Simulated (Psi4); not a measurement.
# GaH2ClO (SMILES [OH][GaH][Cl]): BLYP/def2-SVPD

What is the vertical singlet–triplet gap of GaH2ClO at BLYP/def2-SVPD? 

Program for the calculation: Psi4 1.11.

5 further runs of the same task are left out: 4 that didn't finish, 1 set aside as unsound or not needed. Runs told in other sessions of the task aren't counted.

### 1 The structure to begin with

GaH2ClO: 5 atoms, total charge 0, spin state singlet. SMILES: `[OH][GaH][Cl]`. The shape is that of a PBE0-D4/def2-TZVP optimisation. This is one conformer, not always the lowest.

Bond lengths: O1–Ga2 1.772 Å, Ga2–Cl3 2.145 Å, O1–H4 0.960 Å, Ga2–H5 1.541 Å. Angles: O1–Ga2–Cl3 115.0°, O1–Ga2–H5 122.5°, Cl3–Ga2–H5 122.5°, Ga2–O1–H4 113.5°.

### 2 Energy and gradient at BLYP/def2-SVPD

Input file calc.in:

```
memory 2.2 GB

molecule {
  O     -2.17772039     0.97509868    -0.93900491
  Ga     0.88817128     0.39325201     0.27627796
  Cl     1.75272098    -3.50846552     0.95355580
  H     -3.16018900    -0.53252482    -1.17597657
  H      2.79150343     2.53336684     0.80672408
  units bohr
  symmetry c1
}

set globals {
  reference            rks
  puream               true
  e_convergence        1e-09
  d_convergence        1e-08
  scf_type             pk
  dft_radial_points    99
  dft_spherical_points 590
}

result, w = gradient("blyp/def2-SVPD", return_wfn=True)
oeprop(w, "MULLIKEN_CHARGES", "WIBERG_LOWDIN_INDICES", "DIPOLE")
print_variables()
```

Command:

```console
psi4 -n 1 calc.in calc.out
```

calc.out:

```text
[...]
  Running in c1 symmetry.
[...]
  Nuclear repulsion =  255.054728156434265
[...]
  Multiplicity = 1
[...]
  Nalpha       = 29
  Nbeta        = 29
[...]
    Number of basis functions: 104
[...]
   @RKS iter   1: -2459.06515557158218   -1.10050e+00   2.64574e-02 ADIIS/DIIS
[...]
   @RKS iter  14: -2461.17681211138961    1.81899e-12   7.42961e-09 DIIS
[...]
  @RKS Final Energy: -2461.17681211138961
   => Energetics <=
    Nuclear Repulsion Energy =            255.0547281564342654
    One-Electron Energy =               -3931.0245931194422155
    Two-Electron Energy =                1327.4513252761853437
    DFT Exchange-Correlation Energy =    -112.6582724245669880
    Empirical Dispersion Energy =           0.0000000000000000
    VV10 Nonlocal Energy =                  0.0000000000000000
    Total Energy =                      -2461.1768121113896086
[...]
  -Total Gradient:
     Atom            X                  Y                   Z
    ------   -----------------  -----------------  -----------------
       1        0.008800507791    -0.014413917540     0.004629145942
       2       -0.012987438490    -0.010310514661    -0.004002514787
       3       -0.003805906585     0.015904573781    -0.002869079155
       4        0.009635573174     0.011276733308     0.002644601470
       5       -0.001610464415    -0.002471111570    -0.000388618119
[...]
 Multipole Moments:
 ------------------------------------------------------------------------------------
     Multipole            Electronic (a.u.)      Nuclear  (a.u.)        Total (a.u.)
 ------------------------------------------------------------------------------------
 L = 1.  Multiply by 2.5417464519 to convert [e a0] to [Debye]
 Dipole X            :          2.0264074           -1.9985697            0.0278378
 Dipole Y            :          0.7571296           -0.5554586            0.2016710
 Dipole Z            :          0.7009112           -0.7081603           -0.0072491
 Magnitude           :                                                    0.2037123
[...]
  Mulliken Charges: (a.u.)
   Center  Symbol    Alpha    Beta     Spin     Total
       1     O     4.24976  4.24976  0.00000 -0.49952
       2    GA    15.10575 15.10575  0.00000  0.78851
       3    CL     8.76418  8.76418  0.00000 -0.52836
       4     H     0.43474  0.43474  0.00000  0.13051
       5     H     0.44557  0.44557  0.00000  0.10886
   Total alpha = 29.00000, Total beta = 29.00000, Total charge =  0.00000
  Wiberg Bond Indices using Orthogonal Lowdin Orbitals:
[...]
```

Wall time 25 s (1 thread of AMD EPYC 7R43 (Zen 3), shared host); peak memory 0.8 GiB.

### 3 The triplet at the same level

Input file clgah2o.json:

```json
{
 "schema_name": "qcschema_input",
 "schema_version": 1,
 "molecule": {
  "schema_name": "qcschema_molecule",
  "schema_version": 2,
  "symbols": ["O", "Ga", "Cl", "H", "H"],
  "geometry": [-2.17772039, 0.97509868, -0.93900491, 0.88817128, 0.39325201, 0.27627796, 1.75272098, -3.50846552, 0.9535558, -3.160189, -0.53252482, -1.17597657, 2.79150343, 2.53336684, 0.80672408],
  "molecular_charge": 0,
  "molecular_multiplicity": 3,
  "fix_symmetry": "c1",
  "fix_com": true,
  "fix_orientation": true
 },
 "driver": "gradient",
 "model": {
  "method": "blyp",
  "basis": "def2-SVPD"
 },
 "keywords": {
  "reference": "uks",
  "puream": true,
  "e_convergence": 1e-09,
  "d_convergence": 1e-08,
  "scf_type": "pk",
  "dft_radial_points": 99,
  "dft_spherical_points": 590,
  "maxiter": 100,
  "scf_properties": ["MULLIKEN_CHARGES", "WIBERG_LOWDIN_INDICES", "LOWDIN_CHARGES"]
 }
}
```

Command:

```console
psi4 --qcschema clgah2o.json -n 1 --memory 2200MB
```

stdout:

```text
[...]
  Running in c1 symmetry.
[...]
  Nuclear repulsion =  255.054728156434294
[...]
  Multiplicity = 3
[...]
  Nalpha       = 30
  Nbeta        = 28
[...]
    Number of basis functions: 104
[...]
   @UKS iter   1: -2458.44407696097642   -4.79421e-01   2.73773e-02 DIIS/ADIIS
[...]
   @UKS iter  36: -2460.96460361183654   -3.18323e-12   5.79028e-09 DIIS
[...]
   @S^2 Observed:                2.002688366E+00
[...]
  @UKS Final Energy: -2460.96460361183654
   => Energetics <=
    Nuclear Repulsion Energy =            255.0547281564342939
    One-Electron Energy =               -3930.1515908912247141
    Two-Electron Energy =                1326.7101505072710097
    DFT Exchange-Correlation Energy =    -112.5778913843175815
    Empirical Dispersion Energy =           0.0000000000000000
    VV10 Nonlocal Energy =                  0.0000000000000000
    Total Energy =                      -2460.9646036118365373
  UHF NO Occupations:
  HONO-2 :   28  A 1.9994522
  HONO-1 :   29  A 1.0000000
[...]
 Multipole Moments:
 ------------------------------------------------------------------------------------
     Multipole            Electronic (a.u.)      Nuclear  (a.u.)        Total (a.u.)
 ------------------------------------------------------------------------------------
 L = 1.  Multiply by 2.5417464519 to convert [e a0] to [Debye]
 Dipole X            :        -39.9939406           39.5391176           -0.4548230
 Dipole Y            :         37.1397478          -37.6514701           -0.5117223
 Dipole Z            :        -16.9550846           16.8937736           -0.0613110
 Magnitude           :                                                    0.6873738
[...]
  Mulliken Charges: (a.u.)
   Center  Symbol    Alpha    Beta     Spin     Total
       1     O     4.35334  3.95799  0.39535 -0.31132
       2    GA    15.83288 14.84034  0.99254  0.32678
       3    CL     8.89983  8.43328  0.46655 -0.33311
       4     H     0.40963  0.42938 -0.01974  0.16099
       5     H     0.50432  0.33902  0.16531  0.15666
   Total alpha = 30.00000, Total beta = 28.00000, Total charge = -0.00000
  Lowdin Charges: (a.u.)
   Center  Symbol    Alpha    Beta     Spin     Total
       1     O     4.34665  3.85218  0.49448 -0.19883
[...]
  -Total Gradient:
     Atom            X                  Y                   Z
    ------   -----------------  -----------------  -----------------
       1        0.046628595452    -0.023376303598     0.014658742499
       2       -0.043889884556    -0.017902835177    -0.014272566411
       3       -0.006816725009     0.031839114870    -0.006532793967
       4        0.010745626340     0.014714557010     0.006979345767
       5       -0.006635395100    -0.005288450515    -0.000819524516
[...]
```

The result, in JSON:

```text
{
 "driver": "gradient",
 "model": {
  "method": "blyp",
  "basis": "def2-SVPD"
 },
 "success": true,
 "return_result": [0.04662859545235995, -0.02337630359829923, 0.014658742499023318, -0.04388988455567988, -0.0179028351768825, -0.014272566410851936, -0.006816725009076888, 0.03183911486993268, -0.006532793967237847, 0.010745626340062459, 0.014714557010499674, 0.006979345767425732, -0.006635395099574684, -0.005288450515403595, -0.0008195245161188441],
 "properties": {
  "calcinfo_nbasis": 104,
  "calcinfo_nmo": 104,
  "calcinfo_nalpha": 30,
  "calcinfo_nbeta": 28,
  "calcinfo_natom": 5,
  "nuclear_repulsion_energy": 255.0547281564343,
  "return_energy": -2460.9646036118365,
  "return_gradient": [0.04662859545235995, -0.02337630359829923, 0.014658742499023318, -0.04388988455567988, -0.0179028351768825, -0.014272566410851936, -0.006816725009076888, 0.03183911486993268, -0.006532793967237847, 0.010745626340062459, 0.014714557010499674, 0.006979345767425732, -0.006635395099574684, -0.005288450515403595, -0.0008195245161188441],
  "scf_one_electron_energy": -3930.1515908912247,
  "scf_two_electron_energy": 1326.710150507271,
  "scf_xc_energy": -112.57789138431758,
  "scf_dipole_moment": [-0.4548229793980596, -0.5117223110140898, -0.06131100164304115],
  "scf_total_energy": -2460.9646036118365,
  "scf_total_gradient": [0.04662859545235995, -0.02337630359829923, 0.014658742499023318, -0.04388988455567988, -0.0179028351768825, -0.014272566410851936, -0.006816725009076888, 0.03183911486993268, -0.006532793967237847, 0.010745626340062459, 0.014714557010499674, 0.006979345767425732, -0.006635395099574684, -0.005288450515403595, -0.0008195245161188441],
  "scf_iterations": 36
 }
}
```

Run time: 65 s. Hardware: 1 thread of AMD EPYC 7R43 (Zen 3), shared host; peak memory 0.8 GiB.

### 4 What came out

Level: BLYP/def2-SVPD.

```
                                        quantity           value
                           singlet: total energy  -2461.17681 Eh
                          singlet: dipole moment          0.52 D
                            singlet: HOMO energy        -7.50 eV
                            singlet: LUMO energy        -1.99 eV
                          singlet: HOMO–LUMO gap         5.50 eV
               singlet: largest force on an atom      0.900 eV/Å
                           triplet: total energy  -2460.96460 Eh
                          triplet: dipole moment          1.75 D
     triplet: HOMO energy (highest over α and β)        -2.21 eV
                                   triplet: ⟨S²⟩           2.003
               triplet: largest force on an atom      2.786 eV/Å
vertical energy of the triplet above the singlet        5.774 eV
```

In words: At this shape the triplet lies 5.77 eV (557 kJ/mol) above the singlet. The largest force (singlet) is 0.90 eV/Å: the shape isn't a stationary point for this species at this level.
